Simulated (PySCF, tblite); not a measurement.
**C5H7F3Ge: geometry, infrared bands and NMR shifts**

Aim: predict the infrared bands and NMR shifts of C5H7F3Ge (`FC(F)(F)[C]1=CC[CH2][GeH2]1`).

Programs: tblite 0.8.0 and PySCF 2.14.0, with density-fitted response routines of our own. Each step states its level of theory. These are calculated values for one molecule in the gas phase, unless marked as measured. Atoms count from 0, in the outputs and in this text.

### 1 The starting structure

16 atoms, charge 0, multiplicity 1; geometry from: force field or distance geometry start.

Bonds of the start (Å): F0–C1 1.39, C1–F2 1.39, C1–F3 1.38, C1–C4 1.47, C4–C5 1.33, C5–C6 1.43, C6–C7 1.47, C7–Ge8 1.96, Ge8–C4 1.94, C5–H9 1.11, C6–H10 1.14, C6–H11 1.13, C7–H12 1.12, C7–H13 1.09, Ge8–H14 1.52, Ge8–H15 1.51.

### 2 Geometry optimisation with GFN2-xTB

Job settings and geometry (Å):

```
{"job": {"kind": "relax", "xc": "GFN2-xTB", "basis": "xTB"}, "charge": 0, "multiplicity": 1}
F      2.702900     0.906300    -0.809000
C      2.291500    -0.096300     0.057100
F      2.746400     0.224800     1.327100
F      2.878100    -1.244100    -0.431200
C      0.825800    -0.135300     0.063500
C      0.053800    -1.156900    -0.295400
C     -1.350200    -0.914500    -0.214400
C     -1.806400     0.477300    -0.273000
Ge    -0.280300     1.376200     0.571300
H      0.517700    -2.114300    -0.615800
H     -1.722900    -1.343600     0.768900
H     -1.917200    -1.520100    -0.985800
H     -1.902900     0.757700    -1.353000
H     -2.759900     0.699400     0.205800
H     -0.373900     1.425900     2.092200
H      0.089800     2.666500    -0.119600
```

Launch:

```sh
OMP_NUM_THREADS=1 python probes_run.py task.json out
```

The driver reads the jobs from task.json and runs them one after another.

Standard output:

```text
step      E/eV     max force
  0    -826.05443    4.964
  1    -826.41240    1.031
  2    -826.46205    0.606
  3    -826.50767    0.568
  4    -826.52813    0.376
  5    -826.54503    0.308
  6    -826.55501    0.286
  7    -826.56431    0.227
  8    -826.56995    0.172
  9    -826.57381    0.143
 10    -826.57627    0.132
 11    -826.57818    0.127
 12    -826.57981    0.101
 13    -826.58128    0.087
 14    -826.58247    0.086
 15    -826.58335    0.085
 16    -826.58399    0.066
 17    -826.58448    0.051
 18    -826.58486    0.052
 19    -826.58521    0.059
 20    -826.58565    0.064
 21    -826.58635    0.093
 22    -826.58738    0.122
 23    -826.58854    0.121
 24    -826.58953    0.084
 25    -826.59036    0.071
 26    -826.59123    0.074
 27    -826.59218    0.083
 28    -826.59301    0.075
 29    -826.59373    0.067
 30    -826.59455    0.071
 31    -826.59559    0.093
 32    -826.59669    0.093
 33    -826.59747    0.062
 34    -826.59794    0.055
 35    -826.59835    0.051
 36    -826.59886    0.067
 37    -826.59938    0.074
 38    -826.59980    0.057
 39    -826.60015    0.048
 40    -826.60051    0.063
 41    -826.60087    0.056
 42    -826.60125    0.052
 43    -826.60166    0.050
 44    -826.60216    0.055
 45    -826.60269    0.064
 46    -826.60311    0.050
 47    -826.60339    0.036
 48    -826.60361    0.037
 49    -826.60384    0.051
 50    -826.60410    0.053
 51    -826.60430    0.038
 52    -826.60442    0.031
 53    -826.60450    0.022
 54    -826.60456    0.017
 55    -826.60463    0.012
 56    -826.60466    0.012
 57    -826.60469    0.010
```

Along the way: (not every step is listed)

```tsv
step	energy from step 0 (eV)	largest force (eV/Å)
0	0.0000	4.9641
1	-0.3580	1.0311
2	-0.4076	0.6057
3	-0.4532	0.5680
4	-0.4737	0.3761
5	-0.4906	0.3078
6	-0.5006	0.2861
7	-0.5099	0.2273
8	-0.5155	0.1719
12	-0.5254	0.1012
16	-0.5296	0.0658
20	-0.5312	0.0636
24	-0.5351	0.0843
28	-0.5386	0.0751
32	-0.5423	0.0927
36	-0.5444	0.0669
40	-0.5461	0.0626
44	-0.5477	0.0550
48	-0.5492	0.0372
52	-0.5500	0.0308
53	-0.5501	0.0224
54	-0.5501	0.0170
55	-0.5502	0.0122
56	-0.5502	0.0124
57	-0.5503	0.0098
```

Distances of close pairs at the start and the end, largest changes first:

```tsv
bond	before (Å)	after (Å)	change (Å)
C6–C7	1.466	1.538	+0.073
C5–C6	1.427	1.497	+0.070
C6–H10	1.136	1.094	-0.042
C6–H11	1.133	1.092	-0.041
C1–F3	1.378	1.341	-0.037
F0–C1	1.387	1.351	-0.037
C1–F2	1.387	1.351	-0.036
C7–H12	1.120	1.090	-0.030
```

The final coordinates are the input of the step that follows.

### 3 Infrared spectrum with GFN2-xTB

Job settings and geometry (Å):

```
{"job": {"kind": "ir", "xc": "GFN2-xTB", "basis": "xTB"}, "charge": 0, "multiplicity": 1}
F      2.784663     0.886411    -0.679556
C      2.280787    -0.092651     0.102533
F      2.691076     0.202094     1.355229
F      2.907321    -1.224960    -0.249931
C      0.811526    -0.125708     0.025902
C      0.065512    -1.163888    -0.327121
C     -1.423868    -1.013287    -0.305952
C     -1.849604     0.457203    -0.153466
Ge    -0.240460     1.442699     0.481365
H      0.472110    -2.127495    -0.603986
H     -1.800084    -1.606699     0.531983
H     -1.847052    -1.449300    -1.213322
H     -2.145533     0.856772    -1.123819
H     -2.711439     0.546873     0.503182
H     -0.160149     1.762675     1.946317
H      0.157593     2.658206    -0.300769
```

Standard output:

```text
mode    cm-1     km/mol
  1      16.4      0.05
  2      65.2      0.24
  3     108.8      2.19
  4     121.8      0.04
  5     248.8      0.03
  6     266.0     11.37
  7     303.6     11.78
  8     386.1     16.87
  9     416.0      4.40
 10     434.6      7.92
 11     498.0      3.56
 12     501.6      0.24
 13     570.2     77.68
 14     595.1     71.53
 15     617.2     62.39
 16     643.2     33.69
 17     671.1     28.83
 18     745.2     57.78
 19     825.9     20.27
 20     831.5    161.65
 21     916.2     13.68
 22     934.6      6.07
 23     954.5     76.15
 24    1008.5    295.89
 25    1043.4    274.52
 26    1090.2     19.21
 27    1112.0      4.97
 28    1157.8     29.61
 29    1217.4     45.11
 30    1235.1    165.34
 31    1254.5     31.91
 32    1305.9      9.84
 33    1446.7      3.23
 34    1467.6     13.42
 35    1693.9     64.82
 36    1977.7    210.26
 37    2035.2    433.26
 38    2945.6     11.34
 39    2971.2     26.37
 40    2978.9     35.39
 41    3011.2     20.01
 42    3056.7     31.31
```

The strongest bands and the atoms that carry them (share of the mass-weighted mode):

```tsv
cm⁻¹	km/mol	atoms
570	77.7	C5 24 %, C7 19 %, C4 11 %
832	161.7	H15 45 %, H14 44 %
954	76.2	C6 24 %, C4 19 %, C1 10 %
1008	295.9	C1 74 %, F0 12 %, F2 12 %
1043	274.5	C1 68 %, F3 12 %
1235	165.3	C1 31 %, C4 30 %, H9 25 %
1978	210.3	H14 64 %, H15 35 %
2035	433.3	H15 64 %, H14 34 %
```

### 4 Shielding tensors: PBE0/pcSseg-1

Settings changed since step 3:

```diff
@@ -1,2 +1,2 @@
-{"job": {"kind": "ir", "xc": "GFN2-xTB", "basis": "xTB"}, "charge": 0, "multiplicity": 1}
+{"job": {"kind": "nmr", "xc": "PBE0", "basis": "pcSseg-1"}, "charge": 0, "multiplicity": 1}
 F      2.784663     0.886411    -0.679556
```

With the program's defaults for keys left out, this is: GIAO PBE0/pcSseg-1 NMR shielding, non-relativistic, gas phase.

Standard output:

```text
coarse grid: 66520 points
cycle   1  E = -2570.0508124899  dE =  7.210e-01  |g| = 1.223e+00  |ddm| = 3.856e+00
cycle   2  E = -2569.9024385405  dE =  1.484e-01  |g| = 1.547e+00  |ddm| = 1.399e+00
cycle   3  E = -2570.2259141461  dE = -3.235e-01  |g| = 1.630e-01  |ddm| = 9.263e-01
cycle   4  E = -2570.2292753757  dE = -3.361e-03  |g| = 8.929e-02  |ddm| = 1.842e-01
cycle   5  E = -2570.2308747224  dE = -1.599e-03  |g| = 1.897e-02  |ddm| = 7.714e-02
cycle   6  E = -2570.2309451211  dE = -7.040e-05  |g| = 4.144e-03  |ddm| = 1.613e-02
cycle   7  E = -2570.2309482202  dE = -3.099e-06  |g| = 7.721e-04  |ddm| = 4.681e-03
final grid: 141496 points
cycle   8  E = -2570.2309786607  dE =  9.858e-08  |g| = 1.145e-03  |ddm| = 2.601e-03
cycle   9  E = -2570.2309782632  dE =  3.975e-07  |g| = 1.787e-03  |ddm| = 2.663e-03
cycle  10  E = -2570.2309789627  dE = -6.995e-07  |g| = 1.611e-04  |ddm| = 1.553e-03
cycle  11  E = -2570.2309789690  dE = -6.266e-09  |g| = 3.483e-05  |ddm| = 1.592e-04
cycle  12  E = -2570.2309789692  dE = -2.492e-10  |g| = 5.559e-06  |ddm| = 3.449e-05
converged SCF energy = -2570.2309789692

GIAO shielding tensors (ppm)
atom      isotropic    diamagn.    paramagn.     s11        s22        s33       span
  0 F      236.816     473.738    -236.922    153.531    227.859    329.057    175.525
  1 C       52.908     240.331    -187.423     45.038     53.803     59.885     14.848
  2 F      239.873     473.604    -233.731    155.731    231.085    332.804    177.074
  3 F      267.777     472.770    -204.993    181.484    266.814    355.032    173.548
  4 C       48.380     267.551    -219.171    -44.748     58.284    131.603    176.352
  5 C       29.439     251.295    -221.856    -78.228     22.904    143.641    221.869
  6 C      148.432     248.174     -99.742    125.075    150.777    169.444     44.369
  7 C      177.469     250.817     -73.348    155.294    178.722    198.390     43.096
  8 Ge    1430.009    2754.467   -1324.458   1293.902   1431.943   1564.181    270.279
  9 H       24.555      32.035      -7.480     22.363     23.469     27.832      5.469
 10 H       28.981      29.582      -0.601     23.977     27.203     35.763     11.786
 11 H       28.791      29.384      -0.594     23.058     27.371     35.943     12.885
 12 H       30.365      30.003       0.362     24.324     28.050     38.722     14.398
 13 H       30.336      29.347       0.988     24.732     27.747     38.528     13.796
 14 H       26.929      28.828      -1.899     20.230     22.062     38.494     18.264
 15 H       26.937      28.832      -1.895     20.116     22.133     38.562     18.446
```

Wall time 65 s (1 thread of Arm Neoverse N1, shared host); peak memory 1 GiB.

Shifts follow as δ = σ(reference) − σ, with reference shieldings (ppm) from runs at the same level and on the same kind of geometry: 1H TMS 31.72, 13C TMS 186.9, 19F CFCl3 170.9, 73Ge GeMe4 1331. The references are single molecules in the gas phase, so shifts against H2O, NH3, PH3, H3PO4 or CFCl3 are not on the usual liquid scales and can be off by tens of ppm. Atoms listed in one row are averaged.

```tsv
atoms	environment	σ (ppm)	δ (ppm)
C5	alkene CH	29.4	157.5
C4	fully substituted alkene carbon	48.4	138.5
C1	CF3 carbon	52.9	134.0
C6	allylic sp3 CH2	148.4	38.5
C7	sp3 CH2 bonded to Ge	177.5	9.5
H9	hydrogen on an alkene CH	24.55	7.16
H14, H15	hydrogen on a germanium bonded to 2 C, in a 5-membered ring	26.93	4.78
H10, H11	hydrogen on an allylic sp3 CH2	28.89	2.83
H12, H13	hydrogen on an sp3 CH2 bonded to Ge	30.35	1.37
F0, F2, F3	fluorine of a CF3 group	248.2	-77.2
Ge8	germanium bonded to 2 C, 2 H, in a 5-membered ring	1430	-99
```

The run also stored atomic charges by several schemes (e):

```tsv
atoms	Mulliken	IAO	Hirshfeld	ESP fit
F0, F2, F3	-0.28	-0.29	-0.10	-0.17
C1	0.93	0.80	0.24	0.47
C4	-0.66	-0.32	-0.14	-0.31
C5	-0.05	-0.09	-0.02	0.01
C6	-0.16	-0.26	-0.06	-0.01
C7	-0.49	-0.50	-0.15	-0.25
Ge8	0.59	0.63	0.33	0.38
```

Mayer bond orders: F0–C1 0.98, C1–F2 0.97, C1–F3 1.02, C1–C4 1.04, C4–C5 1.81, C5–C6 1.06, C6–C7 1.01, C7–Ge8 0.94, Ge8–C4 0.77.

Ring of atoms C4, C5, C6, C7, Ge8: NICS(0) -3.2, NICS(1) -3.3, NICS(1)zz -1.6 ppm (means of both faces).

### 5 Summary of results

```
                                                                 quantity                               value
                                strongest single infrared mode (GFN2-xTB)               2035 cm⁻¹, 433 km/mol
                                             zero-point energy (GFN2-xTB)                       65.3 kcal/mol
                                   13C shifts against TMS (PBE0/pcSseg-1)  157.5, 138.5, 134.0, 38.5, 9.5 ppm
   1H shifts against TMS (PBE0/pcSseg-1, means over atoms taken as alike)          7.16, 4.78, 2.83, 1.37 ppm
19F shifts against CFCl3 (PBE0/pcSseg-1, means over atoms taken as alike)                           -77.2 ppm
                                73Ge shifts against GeMe4 (PBE0/pcSseg-1)                             -99 ppm
```

Over 57 steps the energy fell by 0.550 eV; of the close pairs, C6–C7 changed most, 1.466 to 1.538 Å. All 42 modes are real, so the xTB geometry is a minimum. The strongest single mode, at 2035 cm⁻¹, moves mainly H15 and H14. Unscaled tight-binding wavenumbers are off by several per cent, some by more. Its intensities can rank the bands wrongly. The most deshielded hydrogen is H9 (hydrogen on an alkene CH), at 7.16 ppm: olefinic region. At PBE0/pcSseg-1: Shielding is most anisotropic at Ge8 (span 270 ppm, paramagnetic term -1324 ppm). Spin-orbit coupling is left out, which matters for shieldings and couplings at and beside the heavy atoms.
